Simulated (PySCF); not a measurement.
# [Nd(NH3)4]3+: forces at shaken geometries

Aim: move all atoms of relaxed [Nd(NH3)4]3+ at random and read energies and forces. It is a constructed species; whether it can be made isn't addressed.

The runs use PySCF 2.14.0; r2SCAN, Nd lcecp-1-SVP with ECP49, N def2-SVP, H def2-SVP; scalar-relativistic core potentials, no spin–orbit coupling.

3 further runs of the same task are left out: 2 for a known fault of the program, 1 set aside as unsound or not needed.

## Step 1: Where the work starts

17 atoms, charge 3, spin multiplicity 1.

Bond lengths: Nd1–N2 2.518 Å, Nd1–N6 2.518 Å, Nd1–N10 2.520 Å, Nd1–N14 2.520 Å, N2–H3 1.035 Å, N2–H4 1.035 Å, N2–H5 1.035 Å, N6–H7 1.035 Å, N6–H8 1.035 Å, N6–H9 1.035 Å, N10–H11 1.035 Å, N10–H12 1.035 Å, N10–H13 1.035 Å, N14–H15 1.035 Å, N14–H16 1.035 Å, N14–H17 1.035 Å. Angles: N2–Nd1–N6 109.7°, N2–Nd1–N10 109.4°, N2–Nd1–N14 109.4°, N6–Nd1–N10 109.4°, N6–Nd1–N14 109.4°, N10–Nd1–N14 109.4°, Nd1–N2–H3 115.7°, Nd1–N2–H4 115.6°, Nd1–N2–H5 115.6°, H3–N2–H4 102.7°, H3–N2–H5 102.7°, H4–N2–H5 102.7°, Nd1–N6–H7 115.7°, Nd1–N6–H8 115.6°, Nd1–N6–H9 115.6°, H7–N6–H8 102.7°, H7–N6–H9 102.7°, H8–N6–H9 102.7° and more.

Coordinates:

```xyz
17
charge 3, multiplicity 1
Nd    0.00000    0.00000    0.00389
N     1.45545    1.45545    1.45369
H     1.33519    1.33519    2.47475
H     2.47571    1.33237    1.32912
H     1.33237    2.47571    1.32912
N    -1.45545   -1.45545    1.45369
H    -1.33519   -1.33519    2.47475
H    -2.47571   -1.33237    1.32912
H    -1.33237   -2.47571    1.32912
N     1.45406   -1.45406   -1.45290
H     2.09397   -2.09397   -0.95030
H     0.94957   -2.09260   -2.09266
H     2.09260   -0.94957   -2.09266
N    -1.45406    1.45406   -1.45290
H    -2.09397    2.09397   -0.95030
H    -0.94957    2.09260   -2.09266
H    -2.09260    0.94957   -2.09266
```

Formal oxidation states: Nd +3. Each metal's 3 4f electrons lie in its core potential, so multiplicities, spins and levels count the valence alone. An earlier session relaxed this geometry at r2SCAN, Nd lcecp-1-SVP with ECP49, N def2-SVP, H def2-SVP (singlet, point group D2d).

Its energy there is -258.970746 Eh.

## Step 2: Atoms moved at random, σ = 0.03 Å

File run.py (the lines that set the calculation):

```python
mol = gto.M(atom='''
Nd    -0.00094    -0.02976     0.02022
N      1.44345     1.42367     1.42271
H      1.35348     1.32094     2.45234
H      2.47404     1.33201     1.35226
H      1.29113     2.49402     1.35209
N     -1.48362    -1.43041     1.40240
H     -1.32264    -1.36706     2.44571
H     -2.52971    -1.36753     1.31510
H     -1.37641    -2.45680     1.32682
N      1.51196    -1.45588    -1.48701
H      2.13718    -2.08966    -0.90040
H      0.93625    -2.05700    -2.09325
H      2.05779    -0.93273    -2.10764
N     -1.39974     1.46003    -1.39884
H     -2.10860     2.10937    -0.91569
H     -0.95829     2.08179    -2.10158
H     -2.02533     0.96498    -2.08507''',
    basis={'Nd': 'lcecp-1-SVP', 'N': 'def2-SVP', 'H': 'def2-SVP'},
    ecp={'Nd': 'lcecp-1-SVP'},
    charge=3, spin=0)
mf = dft.RKS(mol, xc='R2SCAN')
mf.grids.atom_grid = (50, 194)  # f atoms: unpruned, at least (60, 302)
mf = mf.density_fit()  # fitting sets: Nd AutoAux, N def2-universal-JKFIT, H def2-universal-JKFIT
mf.conv_tol = 1e-08; mf.max_cycle = 55
mf.kernel(dm0)  # dm0: the density of the relaxed state
```

On the command line:

```bash
$ OMP_NUM_THREADS=4 python run.py
```

Standard output:

```text
init E= -258.872892335609
  HOMO = -0.801547109134706  LUMO = -0.578247282906617  gap/eV = 6.07630
cycle= 1 E= -258.956703765645  delta_E= -0.0838  |g|= 0.0658  |ddm|= 0.236
  HOMO = -0.792447550889056  LUMO = -0.560278658123715  gap/eV = 6.31764
cycle= 2 E= -258.955630607449  delta_E= 0.00107  |g|= 0.0978  |ddm|= 0.126
  HOMO = -0.789572333005029  LUMO = -0.560861386312023  gap/eV = 6.22354
cycle= 3 E= -258.95774814366  delta_E= -0.00212  |g|= 0.00958  |ddm|= 0.0771
  HOMO = -0.790078107092079  LUMO = -0.561584243811273  gap/eV = 6.21763
cycle= 4 E= -258.957769563591  delta_E= -2.14e-05  |g|= 0.00149  |ddm|= 0.0101
  HOMO = -0.789903156236825  LUMO = -0.561525371222842  gap/eV = 6.21448
cycle= 5 E= -258.957770051245  delta_E= -4.88e-07  |g|= 0.00065  |ddm|= 0.00182
  HOMO = -0.789967527313298  LUMO = -0.561550134151157  gap/eV = 6.21555
cycle= 6 E= -258.957770140089  delta_E= -8.88e-08  |g|= 0.000168  |ddm|= 0.000587
  HOMO = -0.789969459523828  LUMO = -0.561568103097265  gap/eV = 6.21512
cycle= 7 E= -258.957770146538  delta_E= -6.45e-09  |g|= 3.18e-05  |ddm|= 0.000176
  HOMO = -0.789972419329509  LUMO = -0.561560348820148  gap/eV = 6.21541
Extra cycle  E= -258.957770146468  delta_E= 6.97e-11  |g|= 3.74e-05  |ddm|= 7.98e-05
converged SCF energy = -258.957770146468
```

It took 8.8 s on 4 threads of Arm Neoverse V1, shared host.

Result: E = -258.957770 Eh (+0.353 eV from the relaxed state), HOMO -21.50 eV, LUMO -15.28 eV, Mulliken charge on Nd1 +1.62 e, largest force component 2.823 eV/Å. 

| atom | Fx | Fy | Fz (eV/Å) |
| --- | --- | --- | --- |
| Nd1 | 0.284 | 0.072 | -0.346 |
| N2 | 0.017 | 1.755 | 0.666 |
| H3 | -0.252 | -0.183 | -0.019 |
| H4 | -0.011 | 0.078 | -0.363 |
| H5 | 0.309 | -1.580 | -0.156 |
| N6 | -0.577 | -0.663 | 1.210 |
| H7 | -0.302 | 0.351 | -0.697 |
| H8 | 0.573 | 0.280 | 0.104 |
| H9 | 0.175 | -0.173 | -0.404 |
| N10 | -1.644 | -1.417 | 2.823 |
| H11 | -0.536 | 0.664 | -1.178 |
| H12 | 0.230 | -0.358 | -0.020 |
| H13 | 1.828 | 1.151 | -1.532 |
| N14 | -1.600 | 0.572 | -0.528 |
| H15 | 1.033 | -0.777 | -0.584 |
| H16 | 0.347 | 0.294 | 0.389 |
| H17 | 0.127 | -0.067 | 0.637 |

## Step 3: Atoms moved at random, σ = 0.1 Å

File run.py (the lines that set the calculation):

```python
mol = gto.M(atom='''
Nd     0.18635    -0.02820     0.13706
N      1.49972     1.55792     1.45461
H      1.31323     1.15236     2.53802
H      2.38404     1.30042     1.14297
H      1.40633     2.51766     1.44967
N     -1.53891    -1.60573     1.55789
H     -1.17057    -1.29946     2.39635
H     -2.51839    -1.36761     1.26421
H     -1.33870    -2.30993     1.23603
N      1.55312    -1.39301    -1.42856
H      1.88009    -2.14235    -0.90867
H      0.71891    -1.98191    -2.10538
H      2.04885    -0.89767    -2.03621
N     -1.41414     1.35149    -1.49036
H     -2.03792     2.16559    -0.86597
H     -1.02552     2.05741    -2.11665
H     -1.94648     0.92302    -2.22482''',
    basis={'Nd': 'lcecp-1-SVP', 'N': 'def2-SVP', 'H': 'def2-SVP'},
    ecp={'Nd': 'lcecp-1-SVP'},
    charge=3, spin=0)
mf = dft.RKS(mol, xc='R2SCAN')
mf.grids.atom_grid = (50, 194)  # f atoms: unpruned, at least (60, 302)
mf = mf.density_fit()  # fitting sets: Nd AutoAux, N def2-universal-JKFIT, H def2-universal-JKFIT
mf.conv_tol = 1e-08; mf.max_cycle = 55
mf.kernel(dm0)  # dm0: the density of the relaxed state
```

On the command line:

```bash
$ OMP_NUM_THREADS=4 python run.py
```

Standard output:

```text
init E= -258.600832495115
  HOMO = -0.809823029927621  LUMO = -0.633147074333546  gap/eV = 4.80760
cycle= 1 E= -258.762779786386  delta_E= -0.162  |g|= 0.216  |ddm|= 0.872
  HOMO = -0.745096657128738  LUMO = -0.576969008674124  gap/eV = 4.57499
cycle= 2 E= -258.75128562854  delta_E= 0.0115  |g|= 0.312  |ddm|= 0.427
  HOMO = -0.760352056434787  LUMO = -0.573679023732239  gap/eV = 5.07963
cycle= 3 E= -258.772950527501  delta_E= -0.0217  |g|= 0.0535  |ddm|= 0.295
  HOMO = -0.760090210825439  LUMO = -0.578538524625318  gap/eV = 4.94027
cycle= 4 E= -258.773718906188  delta_E= -0.000768  |g|= 0.0062  |ddm|= 0.0625
  HOMO = -0.759992611359777  LUMO = -0.578600330607163  gap/eV = 4.93594
cycle= 5 E= -258.773727036449  delta_E= -8.13e-06  |g|= 0.0026  |ddm|= 0.00725
  HOMO = -0.75993184402909  LUMO = -0.578526343539754  gap/eV = 4.93630
cycle= 6 E= -258.773728324842  delta_E= -1.29e-06  |g|= 0.00117  |ddm|= 0.00299
  HOMO = -0.760009818367916  LUMO = -0.578548189244577  gap/eV = 4.93782
cycle= 7 E= -258.773728655767  delta_E= -3.31e-07  |g|= 0.00011  |ddm|= 0.0011
  HOMO = -0.760023536653126  LUMO = -0.578557838286287  gap/eV = 4.93793
cycle= 8 E= -258.773728658314  delta_E= -2.55e-09  |g|= 5.05e-05  |ddm|= 0.000157
  HOMO = -0.760013751766593  LUMO = -0.57855477212776  gap/eV = 4.93775
Extra cycle  E= -258.77372865727  delta_E= 1.04e-09  |g|= 8.42e-05  |ddm|= 0.000109
converged SCF energy = -258.77372865727
```

Wall time 9.3 s (4 threads of Arm Neoverse V1, shared host).

It gives: E = -258.773729 Eh (+5.361 eV from the relaxed state), HOMO -20.68 eV, LUMO -15.74 eV, Mulliken charge on Nd1 +1.50 e, largest force component 19.355 eV/Å. 

| atom | Fx | Fy | Fz (eV/Å) |
| --- | --- | --- | --- |
| Nd1 | -1.523 | 0.303 | -0.854 |
| N2 | -3.581 | -4.901 | 3.499 |
| H3 | 1.215 | 1.841 | -3.180 |
| H4 | 3.095 | -0.274 | -0.162 |
| H5 | -0.194 | 3.473 | 0.273 |
| N6 | -5.640 | 19.355 | 2.911 |
| H7 | 0.025 | -0.032 | 3.040 |
| H8 | 0.743 | -0.133 | 1.222 |
| H9 | 5.218 | -18.971 | -7.196 |
| N10 | -9.511 | -2.460 | 0.782 |
| H11 | 2.430 | -2.194 | 0.896 |
| H12 | 3.092 | 2.094 | 1.986 |
| H13 | 4.127 | 2.276 | -3.790 |
| N14 | -0.243 | 3.327 | 3.194 |
| H15 | 1.272 | -3.272 | -2.239 |
| H16 | 1.230 | 0.522 | -0.185 |
| H17 | -1.754 | -0.955 | -0.197 |

## Step 4: Atoms moved at random, σ = 0.03 Å

File run.py (the lines that set the calculation):

```python
mol = gto.M(atom='''
Nd    -0.02498    -0.00824    -0.02964
N      1.46308     1.48143     1.47233
H      1.33242     1.33119     2.52728
H      2.49202     1.31245     1.33335
H      1.32026     2.49368     1.32549
N     -1.46192    -1.44378     1.46701
H     -1.35129    -1.30960     2.47631
H     -2.50000    -1.35522     1.29903
H     -1.27158    -2.47715     1.30958
N      1.46191    -1.46861    -1.43845
H      2.08254    -2.08094    -0.99922
H      0.92864    -2.08767    -2.07113
H      2.06595    -0.98682    -2.10449
N     -1.47223     1.45394    -1.46692
H     -2.03208     2.10597    -0.92842
H     -0.94322     2.11590    -2.09014
H     -2.08952     0.92347    -2.08179''',
    basis={'Nd': 'lcecp-1-SVP', 'N': 'def2-SVP', 'H': 'def2-SVP'},
    ecp={'Nd': 'lcecp-1-SVP'},
    charge=3, spin=0)
mf = dft.RKS(mol, xc='R2SCAN')
mf.grids.atom_grid = (50, 194)  # f atoms: unpruned, at least (60, 302)
mf = mf.density_fit()  # fitting sets: Nd AutoAux, N def2-universal-JKFIT, H def2-universal-JKFIT
mf.conv_tol = 1e-08; mf.max_cycle = 55
mf.kernel(dm0)  # dm0: the density of the relaxed state
```

On the command line:

```bash
$ OMP_NUM_THREADS=4 python run.py
```

Standard output:

```text
init E= -258.944851694572
  HOMO = -0.803843108446414  LUMO = -0.570607114132878  gap/eV = 6.34667
cycle= 1 E= -258.960539457116  delta_E= -0.0157  |g|= 0.0673  |ddm|= 0.183
  HOMO = -0.780315389037007  LUMO = -0.565772540017237  gap/eV = 5.83801
cycle= 2 E= -258.958973542902  delta_E= 0.00157  |g|= 0.111  |ddm|= 0.165
  HOMO = -0.792974232433193  LUMO = -0.565696184693465  gap/eV = 6.18455
cycle= 3 E= -258.961846263638  delta_E= -0.00287  |g|= 0.00752  |ddm|= 0.0885
  HOMO = -0.793247048467938  LUMO = -0.566177456768669  gap/eV = 6.17888
cycle= 4 E= -258.961859646896  delta_E= -1.34e-05  |g|= 0.00284  |ddm|= 0.00943
  HOMO = -0.793656187280317  LUMO = -0.566099671337763  gap/eV = 6.19213
cycle= 5 E= -258.961861365178  delta_E= -1.72e-06  |g|= 0.000936  |ddm|= 0.0029
  HOMO = -0.793654251408233  LUMO = -0.56610199852329  gap/eV = 6.19201
cycle= 6 E= -258.961861561732  delta_E= -1.97e-07  |g|= 9.77e-05  |ddm|= 0.000812
  HOMO = -0.793668068496931  LUMO = -0.566108896051309  gap/eV = 6.19220
cycle= 7 E= -258.961861563939  delta_E= -2.21e-09  |g|= 3.49e-05  |ddm|= 0.000131
  HOMO = -0.793657892510978  LUMO = -0.566106114207608  gap/eV = 6.19200
Extra cycle  E= -258.961861563644  delta_E= 2.94e-10  |g|= 5.07e-05  |ddm|= 7.98e-05
converged SCF energy = -258.961861563644
```

Run time: 8.8 s. Hardware: 4 threads of Arm Neoverse V1, shared host.

Read off: E = -258.961862 Eh (+0.242 eV from the relaxed state), HOMO -21.60 eV, LUMO -15.40 eV, Mulliken charge on Nd1 +1.61 e, largest force component 2.095 eV/Å. 

| atom | Fx | Fy | Fz (eV/Å) |
| --- | --- | --- | --- |
| Nd1 | 0.287 | 0.213 | 0.450 |
| N2 | 0.070 | -0.924 | 0.870 |
| H3 | 0.198 | 0.360 | -1.401 |
| H4 | -0.671 | 0.332 | 0.135 |
| H5 | 0.199 | 0.029 | 0.160 |
| N6 | -0.390 | -0.807 | -1.091 |
| H7 | -0.042 | -0.047 | 0.412 |
| H8 | 0.761 | -0.138 | 0.264 |
| H9 | -0.312 | 0.966 | 0.352 |
| N10 | -2.095 | 1.428 | -1.181 |
| H11 | 1.743 | -1.792 | 1.435 |
| H12 | -0.062 | -0.140 | 0.014 |
| H13 | 0.399 | 0.457 | -0.354 |
| N14 | 1.708 | 0.233 | -0.146 |
| H15 | -0.868 | 0.330 | 0.308 |
| H16 | -0.380 | -0.586 | 0.137 |
| H17 | -0.543 | 0.084 | -0.364 |

## Step 5: Results

| σ (Å) | energy rise (eV) | harmonic estimate −½ F·u (eV) | largest force component (eV/Å) |
| --- | --- | --- | --- |
| 0.03 | 0.353 | 0.356 | 2.82 |
| 0.1 | 5.361 | 5.030 | 19.36 |
| 0.03 | 0.242 | 0.242 | 2.09 |

Every displacement raises the energy. For a harmonic well the rise equals −½ F·u; the two differ by at most 6 % here (a move with σ = 0.1 Å), from anharmonicity, the grid and the small forces left at the relaxed point. These are double-zeta-type bases without diffuse functions. Spin–orbit coupling is left out.
